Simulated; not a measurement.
# SnTe: further runs on a relaxed guess, part 2 of 2

Aim: for this structure of SnTe, see whether it has a gap, which orbitals make up the states near it and how charge is shared, tighten the relaxation and compute its phonons.

DFT PBE, scalar-relativistic, plane waves, PAW. Earlier steps stand in the parts before.

## 4. Force constants and dispersion

The input, input.yaml:

```yaml
crystal:
  lattice:
    - [5.4260333666, 0.0, 0.0]
    - [-2.7130166833, 4.6990827372, 0.0]
    - [0.0, 0.0, 6.5125573799]
  atoms:
    - { symbol: Sn, position: [0.3333333333, 0.6666666667, 0.9548213032] }
    - { symbol: Sn, position: [0.6666666667, 0.3333333333, 0.4548213032] }
    - { symbol: Te, position: [0.3333333333, 0.6666666667, 0.4301786868] }
    - { symbol: Te, position: [0.6666666667, 0.3333333333, 0.9301786868] }
basis:
  ecutwfc: 420
kpoints:
  mp_grid: { grid: [6, 6, 4] }
hamiltonian:
  xc: pbe
scf:
  occupations: { method: fixed }
output:
  eigenvalues: true
phonons:
  method: dfpt
  dielectric: true
  rigid_motions: translations
  eigenvectors: true
  qmesh: [2, 2, 1]
  temperatures: { t_max: 1000, t_step: 100 }
  qpath:
    path:
      - [[0.0, 0.0, 0.0], [0.5, 0.0, 0.0], [0.33333333, 0.33333333, 0.0], [0.0, 0.0, 0.0], [0.0, 0.0, 0.5], [0.5, 0.0, 0.5], [0.33333333, 0.33333333, 0.5], [0.0, 0.0, 0.5]]
      - [[0.5, 0.0, 0.5], [0.5, 0.0, 0.0]]
      - [[0.33333333, 0.33333333, 0.5], [0.33333333, 0.33333333, 0.0]]
    npoints: 8
```

On the command line:

```bash
dft run input.yaml --threads 1 --pin off --max-ram 2560MiB --backend cpu --events-out ev --progress --plain --runs-dir out
```

Log:

```text
Warning: phonons: the dynamical matrix that this run interpolates holds no multipole term above the dipole-dipole one, and a site of this crystal is no centre of inversion, so its interpolated transverse optical and acoustic branches and sound speeds can stay off near Gamma, and the density of states and the thermodynamics with them. What a run solves at a wave vector of phonons.qpoints, Gamma apart, where the deck admits one, is free of this, and under fd what a larger phonons.supercell samples
Warning: RAYON_NUM_THREADS=1 ignored (pool sized by the plan → 1); use --threads N
Engine: dft, x86_64-unknown-linux-gnu
Pseudopotentials: kind: paw
Pseudopotential: Sn, paw, valence charge 14, recommended cutoff 420 eV (normal), Sn.paw
Pseudopotential: Te, paw, valence charge 16, recommended cutoff 420 eV (normal), Te.paw
Functional definition: PBE
  parameter kappa = 0.804
  parameter beta = 0.06672455060314922
  exchange = pbe_x(kappa = kappa, mu = beta*pi^2/3)
  correlation = pbe_c(beta = beta)
Crystal: 4 atoms, lattice volume = 166.053 Å³
Basis set: ecut = 420 eV, 3219 PW (Γ), exchange–correlation on 80×80×96 points (8 copies of the dense FFT grid, shifted against one another)
Bands: 36, of which v1, the nominal top of the filled ones, is band 30 counted from 1 (29 counted from 0)
Symmetry: 12 space group operations
k-points: 47 of 144 (irreducible under 2 space group operations, time reversal used)
Non-local potential: Sn, projectors of the file, l = 0: 2, l = 1: 2, l = 2: 2, l = 3: 2
Non-local potential: Te, projectors of the file, l = 0: 2, l = 1: 2, l = 2: 2, l = 3: 2
PAW form: soft (Blöchl's): semilocal exchange-correlation on the pseudo side does not see the compensation charge
PAW one-centre angular grid: Sn, 590 points (default); XC on 64 Gauss nodes
PAW one-centre angular grid: Te, 590 points (default); XC on 64 Gauss nodes
Initial density: superposition of atomic densities (neutral atoms: chi_scale 0, normalization atom), corrected by the library's trained network
Initial wavefunctions: pseudopotential atomic-orbital guess
Functional: x = pbe(κ = 0.804, μ = 0.2195149727645171), c = pbe(β = 0.06672455060314922)
SCF iter   1: F=—  HF=-26009.030089 eV  |F-HF|=—  |Δ(HF+E_count)|=         —  Δρ=1.35e-3  dr2=6.20e-3  ethr=1.77e-3  ⟨swp⟩=5.1  Hψ=5825  notcnv=0  defer=171
preconditioner: auto → Resta (q_TF=auto, 2.303 Å⁻¹)  ε∞=4.0  [insulator: Δε(μ)=0.660 eV  Ē_g=7.406 eV  n_scr=22 (ndim 8)  ℏωp=12.9 eV  f_vac=0.166  ε∞_Penn≈4.0]
SCF iter   2: F=—  HF=-26009.028217 eV  |F-HF|=—  |Δ(HF+E_count)|=   1.87e-3  Δρ=8.28e-4  dr2=1.64e-3  ethr=1.03e-5  ⟨swp⟩=2.8  Hψ=3530  notcnv=0  defer=186
SCF iter   3: F=—  HF=-26009.028757 eV  |F-HF|=—  |Δ(HF+E_count)|=   5.40e-4  Δρ=2.80e-4  dr2=2.85e-4  ethr=2.74e-6  ⟨swp⟩=3.0  Hψ=3103  notcnv=0  defer=186
SCF iter   4: F=—  HF=-26009.028834 eV  |F-HF|=—  |Δ(HF+E_count)|=   7.69e-5  Δρ=1.27e-4  dr2=6.77e-5  ethr=4.75e-7  ⟨swp⟩=2.0  Hψ=2063  notcnv=0  defer=176
SCF iter   5: F=—  HF=-26009.028862 eV  |F-HF|=—  |Δ(HF+E_count)|=   2.86e-5  Δρ=3.72e-5  dr2=5.13e-6  ethr=1.13e-7  ⟨swp⟩=3.0  Hψ=3030  notcnv=0  defer=88
SCF iter   6: F=—  HF=-26009.028898 eV  |F-HF|=—  |Δ(HF+E_count)|=   3.56e-5  Δρ=2.06e-5  dr2=7.96e-7  ethr=8.55e-9  ⟨swp⟩=3.0  Hψ=3179  notcnv=0  defer=75
SCF iter   7: F=—  HF=-26009.028901 eV  |F-HF|=—  |Δ(HF+E_count)|=   3.02e-6  Δρ=4.65e-6  dr2=4.16e-8  ethr=1.33e-9  ⟨swp⟩=2.1  Hψ=2566  notcnv=0  defer=77
SCF iter   8: F=—  HF=-26009.028901 eV  |F-HF|=—  |Δ(HF+E_count)|=   3.29e-7  Δρ=1.46e-6  dr2=3.29e-9  ethr=6.94e-11  ⟨swp⟩=2.5  Hψ=2595  notcnv=0  defer=78
SCF iter   9: F=—  HF=-26009.028901 eV  |F-HF|=—  |Δ(HF+E_count)|=   2.07e-8  Δρ=3.49e-7  dr2=2.17e-10  ethr=5.48e-12  ⟨swp⟩=3.2  Hψ=3882  notcnv=0  defer=79
SCF iter  10: F=-26009.028901 eV  HF=-26009.028901 eV  |F-HF|=3.64e-11  |Δ(HF+E_count)|=   1.67e-9  Δρ=5.85e-8  dr2=5.01e-12  ethr=1.00e-12  ⟨swp⟩=16.5  Hψ=12173  notcnv=0
SCF 1 converged in 10 iterations: F = -26009.028901 eV  dr2 = 5.01e-12
DFPT response loops at Γ: preconditioner auto → none (the input reference at scf.mixing.eps_inf says where Resta's filter doesn't serve); β = 0.50; Broyden in place of MSR1
Step cancelled. What follows is not a result of the run: it is the report of the last solve that finished, which converged after 10 SCF iterations.
Free energy (F): -26009.028901 eV
Harris-Foulkes:  -26009.028901 eV  (|F-HF|=3.64e-11)
Internal energy: -26009.028901 eV  (E = F + TS)
E sigma→0 (E₀):  -26009.028901 eV
Fermi energy:    6.187588 eV
--- Per-component energies (eV) ---
  E_band       = -899.005614
  E_kinetic    = 729.126952
  E_local      = -5716.991964  (includes V_loc(G=0)·N_el)
  E_nonlocal   = -686.410098
  E_hartree    = 3316.659659
  E_xc         = -1013.689638
  E_vxc        = -399.226759  (∫ρ·V_xc dr)
  E_paw        = -17590.029040  (= ΣΔE_a)
  E_vpaw       = -1458.822785  (= ΣTr[D̂ρ^β])
  E_aug_tail   = -0.000379  (compensation charges beyond the density's cutoff)
  E_ewald      = -5047.694394
  E_smearing   = -0.000000  (= −TS)
  E_closure    = 0.000000  (closes the sum)
  Σ components = -26009.028901   (vs F -26009.028901, Δ=0.00e0)
--- Band table (eV; the first three rows and the last of 47) ---
  k-point 0: bands = ["-30.5368", "-30.5367", "-30.5353", "-30.5353", "-30.5353", "-30.5353", "-30.5342", "-30.5342", "-30.5334", "-30.5334", "-15.5890", "-15.5890", "-15.5887", "-15.5887", "-15.5838", "-15.5755", "-15.5755", "-15.5732", "-15.5689", "-15.5689", "-5.7146", "-4.5061", "-0.2242", "1.2289", "1.7079", "2.9123", "2.9123", "4.2401", "4.2401", "4.2803", "6.8580", "6.8580", "8.4662", "8.4662", "9.6161", "10.2601"]
  k-point 1: bands = ["-30.5368", "-30.5367", "-30.5353", "-30.5353", "-30.5353", "-30.5353", "-30.5340", "-30.5340", "-30.5335", "-30.5335", "-15.5891", "-15.5891", "-15.5890", "-15.5890", "-15.5822", "-15.5747", "-15.5743", "-15.5743", "-15.5697", "-15.5697", "-5.5701", "-4.7222", "-0.3207", "0.6718", "2.6602", "3.0744", "3.0744", "4.0083", "4.0083", "5.1661", "6.9601", "6.9601", "7.9278", "8.0632", "8.0632", "10.4132"]
  k-point 2: bands = ["-30.5367", "-30.5367", "-30.5354", "-30.5354", "-30.5354", "-30.5354", "-30.5338", "-30.5338", "-30.5338", "-30.5338", "-15.5893", "-15.5893", "-15.5893", "-15.5893", "-15.5784", "-15.5784", "-15.5719", "-15.5719", "-15.5719", "-15.5719", "-5.1818", "-5.1818", "-0.0512", "-0.0512", "3.5059", "3.5059", "3.5059", "3.5059", "4.6342", "4.6342", "7.3878", "7.3878", "7.3878", "7.3878", "8.0492", "8.0492"]
  k-point 46: bands = ["-30.5367", "-30.5367", "-30.5354", "-30.5353", "-30.5353", "-30.5353", "-30.5341", "-30.5339", "-30.5337", "-30.5335", "-15.5909", "-15.5897", "-15.5881", "-15.5868", "-15.5776", "-15.5763", "-15.5752", "-15.5728", "-15.5712", "-15.5693", "-5.0495", "-4.7054", "-1.2298", "-0.8611", "2.2676", "3.1478", "3.3563", "3.9694", "4.8015", "5.6911", "7.3988", "8.2135", "8.4318", "9.2366", "9.3386", "10.3221"]
End of that report.
Error: SIGTERM received: cancelled by the caller after 223 completed visits to k-points in the stopped stage of the field's basis
```

Wall time 2.8 min (1 thread of Intel Xeon 6975P-C (Granite Rapids), shared host).

Time ran out before the run ended; nothing from it is used below.

## 5. Phonons at the zone centre

input.yaml, as its differences from that of step 4:

```diff
@@ -25,9 +25 @@
   eigenvectors: true
-  qmesh: [2, 2, 1]
-  temperatures: { t_max: 1000, t_step: 100 }
-  qpath:
-    path:
-      - [[0.0, 0.0, 0.0], [0.5, 0.0, 0.0], [0.33333333, 0.33333333, 0.0], [0.0, 0.0, 0.0], [0.0, 0.0, 0.5], [0.5, 0.0, 0.5], [0.33333333, 0.33333333, 0.5], [0.0, 0.0, 0.5]]
-      - [[0.5, 0.0, 0.5], [0.5, 0.0, 0.0]]
-      - [[0.33333333, 0.33333333, 0.5], [0.33333333, 0.33333333, 0.0]]
-    npoints: 8
```

On the command line:

```bash
dft run input.yaml --threads 1 --pin off --max-ram 2560MiB --backend cpu --events-out ev --progress --plain --runs-dir out
```

Log:

```text
Warning: RAYON_NUM_THREADS=1 ignored (pool sized by the plan → 1); use --threads N
Engine: dft, x86_64-unknown-linux-gnu
Pseudopotentials: kind: paw
Pseudopotential: Sn, paw, valence charge 14, recommended cutoff 420 eV (normal), Sn.paw
Pseudopotential: Te, paw, valence charge 16, recommended cutoff 420 eV (normal), Te.paw
Functional definition: PBE
  parameter kappa = 0.804
  parameter beta = 0.06672455060314922
  exchange = pbe_x(kappa = kappa, mu = beta*pi^2/3)
  correlation = pbe_c(beta = beta)
Crystal: 4 atoms, lattice volume = 166.053 Å³
Basis set: ecut = 420 eV, 3219 PW (Γ), exchange–correlation on 80×80×96 points (8 copies of the dense FFT grid, shifted against one another)
Bands: 36, of which v1, the nominal top of the filled ones, is band 30 counted from 1 (29 counted from 0)
Symmetry: 12 space group operations
k-points: 47 of 144 (irreducible under 2 space group operations, time reversal used)
Non-local potential: Sn, projectors of the file, l = 0: 2, l = 1: 2, l = 2: 2, l = 3: 2
Non-local potential: Te, projectors of the file, l = 0: 2, l = 1: 2, l = 2: 2, l = 3: 2
PAW form: soft (Blöchl's): semilocal exchange-correlation on the pseudo side does not see the compensation charge
PAW one-centre angular grid: Sn, 590 points (default); XC on 64 Gauss nodes
PAW one-centre angular grid: Te, 590 points (default); XC on 64 Gauss nodes
Initial density: superposition of atomic densities (neutral atoms: chi_scale 0, normalization atom), corrected by the library's trained network
Initial wavefunctions: pseudopotential atomic-orbital guess
Functional: x = pbe(κ = 0.804, μ = 0.2195149727645171), c = pbe(β = 0.06672455060314922)
SCF iter   1: F=—  HF=-26009.030089 eV  |F-HF|=—  |Δ(HF+E_count)|=         —  Δρ=1.35e-3  dr2=6.20e-3  ethr=1.77e-3  ⟨swp⟩=5.1  Hψ=5825  notcnv=0  defer=171
preconditioner: auto → Resta (q_TF=auto, 2.303 Å⁻¹)  ε∞=4.0  [insulator: Δε(μ)=0.660 eV  Ē_g=7.406 eV  n_scr=22 (ndim 8)  ℏωp=12.9 eV  f_vac=0.166  ε∞_Penn≈4.0]
SCF iter   2: F=—  HF=-26009.028217 eV  |F-HF|=—  |Δ(HF+E_count)|=   1.87e-3  Δρ=8.28e-4  dr2=1.64e-3  ethr=1.03e-5  ⟨swp⟩=2.8  Hψ=3530  notcnv=0  defer=186
SCF iter   3: F=—  HF=-26009.028757 eV  |F-HF|=—  |Δ(HF+E_count)|=   5.40e-4  Δρ=2.80e-4  dr2=2.85e-4  ethr=2.74e-6  ⟨swp⟩=3.0  Hψ=3103  notcnv=0  defer=186
SCF iter   4: F=—  HF=-26009.028834 eV  |F-HF|=—  |Δ(HF+E_count)|=   7.69e-5  Δρ=1.27e-4  dr2=6.77e-5  ethr=4.75e-7  ⟨swp⟩=2.0  Hψ=2063  notcnv=0  defer=176
SCF iter   5: F=—  HF=-26009.028862 eV  |F-HF|=—  |Δ(HF+E_count)|=   2.86e-5  Δρ=3.72e-5  dr2=5.13e-6  ethr=1.13e-7  ⟨swp⟩=3.0  Hψ=3030  notcnv=0  defer=88
SCF iter   6: F=—  HF=-26009.028898 eV  |F-HF|=—  |Δ(HF+E_count)|=   3.56e-5  Δρ=2.06e-5  dr2=7.96e-7  ethr=8.55e-9  ⟨swp⟩=3.0  Hψ=3179  notcnv=0  defer=75
SCF iter   7: F=—  HF=-26009.028901 eV  |F-HF|=—  |Δ(HF+E_count)|=   3.02e-6  Δρ=4.65e-6  dr2=4.16e-8  ethr=1.33e-9  ⟨swp⟩=2.1  Hψ=2566  notcnv=0  defer=77
SCF iter   8: F=—  HF=-26009.028901 eV  |F-HF|=—  |Δ(HF+E_count)|=   3.29e-7  Δρ=1.46e-6  dr2=3.29e-9  ethr=6.94e-11  ⟨swp⟩=2.5  Hψ=2595  notcnv=0  defer=78
SCF iter   9: F=—  HF=-26009.028901 eV  |F-HF|=—  |Δ(HF+E_count)|=   2.07e-8  Δρ=3.49e-7  dr2=2.17e-10  ethr=5.48e-12  ⟨swp⟩=3.2  Hψ=3882  notcnv=0  defer=79
SCF iter  10: F=-26009.028901 eV  HF=-26009.028901 eV  |F-HF|=3.64e-11  |Δ(HF+E_count)|=   1.67e-9  Δρ=5.85e-8  dr2=5.01e-12  ethr=1.00e-12  ⟨swp⟩=16.5  Hψ=12173  notcnv=0
SCF 1 converged in 10 iterations: F = -26009.028901 eV  dr2 = 5.01e-12
DFPT response loops at Γ: preconditioner auto → none (the input reference at scf.mixing.eps_inf says where Resta's filter doesn't serve); β = 0.50; Broyden in place of MSR1
```

Wall time 64 s (1 thread of Intel Xeon 6975P-C (Granite Rapids), shared host).

Time ran out before the run ended; nothing from it is used below.

## 6. Summary of results

The summary covers parts 1 to 2.

| quantity | value |
| --- | --- |
| gap | 0.62 eV, indirect on the path |
| Bader charges | Sn +0.64, Te -0.64 e |

It has a gap of 0.62 eV, with the valence top at H and the conduction bottom between K and Γ on the path. Of the projected weight, the top eV of the valence band is Te 5p (63 %) and Sn 5s (18 %), and the lowest eV of the conduction band Sn 5p (78 %). Bader charges of up to 0.6 e point to polar bonding. These runs have no spin-orbit coupling; with Te it would split and shift bands.
